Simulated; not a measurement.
# NbIr: the cost of one run

Method: DFT PBE, scalar-relativistic, plane waves, PAW.

1 further run of the same task is left out (it didn't finish).

**1. The structure to begin with**

The structure is hexagonal, space group P6_3/mmc (No. 194). The conventional cell has a = 3.390 Å, b = 3.390 Å, c = 7.202 Å, α = 90.00°, β = 90.00°, γ = 120.00°. Around Nb (site symmetry -3m) lie 6 Ir at 2.66 Å. Ir (site symmetry -6m2) has 6 Nb at 2.66 Å as nearest neighbours.

Coordinates:

```
CELL_PARAMETERS angstrom
3.39012 0.00000 0.00000
-1.69506 2.93593 0.00000
0.00000 0.00000 7.20156
ATOMIC_POSITIONS crystal
Nb 0.00000 0.00000 0.00000
Nb 0.00000 0.00000 0.50000
Ir 0.33333 0.66667 0.25000
Ir 0.66667 0.33333 0.75000
```

The cell was relaxed beforehand at this level, from a database cell with other species swapped in; it needn't be the stable form of this composition. At a tolerance of 0.05 Å it has space group P6_3/mmc (No. 194); it has 17.92 Å³/atom, an uncorrected energy of -0.05 eV/atom over the elements.

**2. Electronic structure at the relaxed geometry**

Contents of input.yaml:

```yaml
crystal:
  lattice:
    - [3.3901156508, 0.0, 0.0]
    - [-1.6950578254, 2.9359262754, 0.0]
    - [0.0, 0.0, 7.2015585864]
  atoms:
    - { symbol: Nb, position: [0.0, 0.0, 0.0] }
    - { symbol: Nb, position: [0.0, 0.0, 0.5] }
    - { symbol: Ir, position: [0.3333333333, 0.6666666667, 0.25] }
    - { symbol: Ir, position: [0.6666666667, 0.3333333333, 0.75] }
basis:
  ecutwfc: 420
kpoints:
  mp_grid: { grid: [18, 18, 8] }
  band_path:
    path:
      - [[0.0, 0.0, 0.0], [0.5, 0.0, 0.0], [0.33333333, 0.33333333, 0.0], [0.0, 0.0, 0.0], [0.0, 0.0, 0.5], [0.5, 0.0, 0.5], [0.33333333, 0.33333333, 0.5], [0.0, 0.0, 0.5]]
      - [[0.5, 0.0, 0.5], [0.5, 0.0, 0.0]]
      - [[0.33333333, 0.33333333, 0.5], [0.33333333, 0.33333333, 0.0]]
    npoints: 14
hamiltonian:
  xc: pbe
scf:
  occupations: { method: gaussian, width: 0.1 }
  n_extra_bands: 10
output:
  forces: true
  stress: true
  eigenvalues: true
  populations: true
  dos: { projected: true, de: 0.02, nscf_kmesh: { grid: [22, 22, 10] } }
  bader: true
  write_density: true
  write_potential: true
  elf: true
  volumetric_format: npy
```

Launch:

```bash
dft run input.yaml --threads 1 --pin off --max-ram 2560MiB --backend cpu --events-out ev --progress --plain --runs-dir out
```

What time and memory should one allow on 1 thread of Arm Neoverse V1, shared host?

About 93 s, with a peak of 0.77 GiB.
